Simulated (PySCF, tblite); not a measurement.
# C₂H₆BF₂GeO radical: geometry, infrared bands and EPR parameters

What infrared bands and EPR parameters should C₂H₆BF₂GeO radical (`C[C](O)[GeH2][B](F)F`) show?

Programs: tblite 0.8.0 and PySCF 2.14.0, with density-fitted response routines of our own. Each step states its level of theory. These are calculated values for one molecule in the gas phase, unless marked as measured. Atoms are numbered from 0 throughout.

### Step 1. Starting geometry

13 atoms, charge 0, multiplicity 2; geometry from: force field or distance geometry start.

Bonds of the start (Å): C0–C1 1.50, C1–O2 1.37, C1–Ge3 1.96, Ge3–B4 2.03, B4–F5 1.43, B4–F6 1.45, C0–H7 1.10, C0–H8 1.11, C0–H9 1.12, O2–H10 0.99, Ge3–H11 1.53, Ge3–H12 1.54.

### Step 2. Optimising the geometry with GFN2-xTB

What the job is given:

```
{"job": {"kind": "relax", "xc": "GFN2-xTB", "basis": "xTB"}, "charge": 0, "multiplicity": 2}
C     -1.397100    -0.692000     0.643100
C     -0.662800     0.609200     0.481400
O     -1.456100     1.668600     0.113600
Ge     0.630300     0.324400    -0.958500
B      2.208600    -0.583000    -0.055200
F      2.436600    -1.987400    -0.239900
F      2.910300     0.231100     0.913600
H     -1.472700    -1.207100    -0.323700
H     -0.822000    -1.329100     1.347700
H     -2.415300    -0.566500     1.095100
H     -1.010900     2.479900     0.478500
H      1.131400     1.641400    -1.543600
H     -0.084600    -0.589000    -1.969900
```

Run with:

```
> OMP_NUM_THREADS=1 python probes_run.py task.json out
```

One launch serves the whole session: the jobs run in the order shown.

**Question.** This job is followed by: GFN2-xTB harmonic vibrations, gas phase; UKS B3LYP, def2-TZVP-core on Ge, pcH-1 on B C F H O, non-relativistic, mean-field spin-orbit, GIAO. Predict these results of the whole session: strongest single infrared mode (GFN2-xTB); zero-point energy (GFN2-xTB); g(iso) (B3LYP); ⟨S²⟩; largest a(iso) (averaged by class); potential on the surface of density 0.002 e/bohr³, 1st and 99th percentile.

The runs gave:

| quantity | value |
| --- | --- |
| strongest single infrared mode (GFN2-xTB) | 1134 cm⁻¹, 733 km/mol |
| zero-point energy (GFN2-xTB) | 49.5 kcal/mol |
| g(iso) (B3LYP) | 2.00218 |
| ⟨S²⟩ | 0.754 (exact 0.75) |
| largest a(iso) (averaged by class) | 13C on C1, 165.1 MHz |
| potential on the surface of density 0.002 e/bohr³, 1st and 99th percentile | -1.01 V and 2.39 V |

Over 111 steps the energy fell by 1.426 eV; of the close pairs, B4–F6 changed most, 1.447 to 1.321 Å. No mode is imaginary among the 33: a minimum at this level. The strongest single mode, at 1134 cm⁻¹, moves mainly B4. Unscaled tight-binding wavenumbers are off by several per cent, some by more. Its intensities can rank the bands wrongly. C1 carries the largest spin population, 0.78 e. The isotropic g lies 0.1 ppt below the free-electron value. The hyperfine terms hold no scalar relativity, which the heavier nuclei need. These values are for one conformer; the search (at its own cheap level) found 2 more, at 0.00, 0.34 kcal/mol (those within 0.05 may be mirror or relabelled copies), and measured spectra average over such forms.

Wall-clock with 13 atoms in the input: PySCF, 2.7 min, on one thread of Arm Neoverse V2. The hosts were shared with other jobs.
